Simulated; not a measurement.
# MnNiB3: one candidate of a structure search, part 3 of 3

Where does this trial cell of MnNiB3 go when cell and atoms are let free?

DFT PBE, scalar-relativistic, plane waves, PAW.

## (5) The same system, input altered

input.yaml reads:

```yaml
crystal:
  lattice:
    - [3.7348015404, 0.0, 0.0]
    - [0.0, 3.7348015404, 0.0]
    - [0.0, 0.0, 3.7348015404]
  atoms:
    - { symbol: Mn, position: [0.0, 0.0, 0.0], spin: -3.98 }
    - { symbol: Ni, position: [0.5, 0.5, 0.5] }
    - { symbol: B, position: [0.0, 0.5, 0.5] }
    - { symbol: B, position: [0.5, 0.0, 0.5] }
    - { symbol: B, position: [0.5, 0.5, 0.0] }
basis:
  ecutwfc: 420
kpoints:
  mp_grid: { grid: [10, 10, 10] }
hamiltonian:
  xc: pbe
  hubbard: { sites: [{ species: Mn, l: d, u_eff: -5.0 }] }
scf:
  occupations: { method: gaussian, width: 0.1 }
  max_iter: 60
output:
  forces: true
  eigenvalues: true
  stress: true
magnetization:
  spin_polarized: true
```

Run with:

```bash
$ dft run input.yaml --threads 1 --pin off --max-ram 2560MiB --backend cpu --events-out ev --progress --plain --runs-dir out
```

Standard output, shortened:

```text
Warning: RAYON_NUM_THREADS=1 ignored (pool sized by the plan → 1); use --threads N
Mn: projections on atomic orbitals take those of the free atom [Ne] 3s2 3p6 3d5 4s2, of charge +0.00 (hamiltonian.pseudopotentials.projection_atoms); the dataset's partial waves leave at most 9.0e-7 of an orbital's norm unspanned inside its sphere
Ni: projections on atomic orbitals take those of the free atom [Ne] 3s2 3p6 3d8 4s2, of charge +0.00 (hamiltonian.pseudopotentials.projection_atoms); the dataset's partial waves leave at most 1.6e-6 of an orbital's norm unspanned inside its sphere
[...]
WARN: the starting moments were not kept: the SCF closed with an absolute magnetisation of 6.7e-6 μB, where they sum to 3.98 μB in size (1 site). That is at most 0.1 of that sum. Measured as dr2_m measures the in/out step, that magnetisation stands 1.9e-11 eV from none, at or under the [...]
Fermi energy:    12.445654 eV
[...]
--- Forces (eV/Å), atoms counted from 1 ---
  atom   1  Mn    -0.00000000     0.00000000     0.00000000
  atom   2  Ni     0.00000000     0.00000000     0.00000000
  atom   3  B      0.00000000     0.00000000    -0.00000000
  atom   4  B     -0.00000000     0.00000000     0.00000000
  atom   5  B      0.00000000    -0.00000000     0.00000000
[...]
--- Stress (GPa, compression-positive) ---
      -10.317996      -0.000000       0.000000
        0.000000     -10.317996       0.000000
        0.000000       0.000000     -10.317996
  P = ⅓ Tr σ = -10.3180 GPa (-103.180 kbar)
--- Band table (eV; the first three rows and the last of 112) ---
[...]
Occupation matrices written to <dir>
```

Wall time 49 s (1 thread of Intel Xeon at 2.50GHz (Skylake/Cascade Lake), shared host); peak memory 0.52 GiB.

## (6) Can this result be trusted?

This run ends as converged, with warnings (seeded moment not kept). Its log warns: «the starting moments were not kept: the SCF closed with an absolute magnetisation of 6.7e-6 μB, where they sum to 3.98 μB in size (1 site) ...»

In the input, hamiltonian.hubbard.sites is [{species: Mn, l: d, u_eff: -5.0}]. The U is negative: it rewards fractional occupations of the shell, where a positive U penalises them, and shifts its filled levels up and its empty ones down.

To undo it: delete hamiltonian.hubbard.sites.

```tsv
run	ending	energy change	pressure (GPa)	gap (eV)	abs. moment (μB)	force (eV/Å)	cycles	time
step 4	converged	0	0.0	0.00	4.21	0.00	-	1.7 min
altered	converged	-930.5 meV/atom (Hubbard term changed: no physical gain or loss)	-10.3	0.00	0.00	0.00	20	49 s
```

Changing the Hubbard U moves the energy by -930.5 meV/atom, and the pressure goes from 0.0 to -10.3 GPa and the absolute moment goes from 4.21 to 0.00 μB. The U term adds an energy of its own, so the shift says nothing about which run is better.

## (7) What came out

The summary covers parts 1 to 3. Changes of volume or cell count from the first structure of part 1.

| quantity | value |
| --- | --- |
| symmetry at the end (tolerance 0.05 Å) | space group Pm-3m (No. 221) |
| conventional cell | a = 3.735 Å, b = 3.735 Å, c = 3.735 Å, α = 90.00°, β = 90.00°, γ = 90.00° |
| volume | 10.42 Å³/atom |
| energy over the elements | +0.99 eV/atom |
| gap on the mesh | none (metal) |
| total moment | -3.64 μB/cell |

In words: The space group Pm-3m (No. 221) is kept, and the volume per atom grows by 24.9 % from the first guess. With a positive formation energy it can't be a ground state. No finished test with a distortion of lower symmetry is shown, so the end may be a saddle point. Other magnetic orders were not searched.
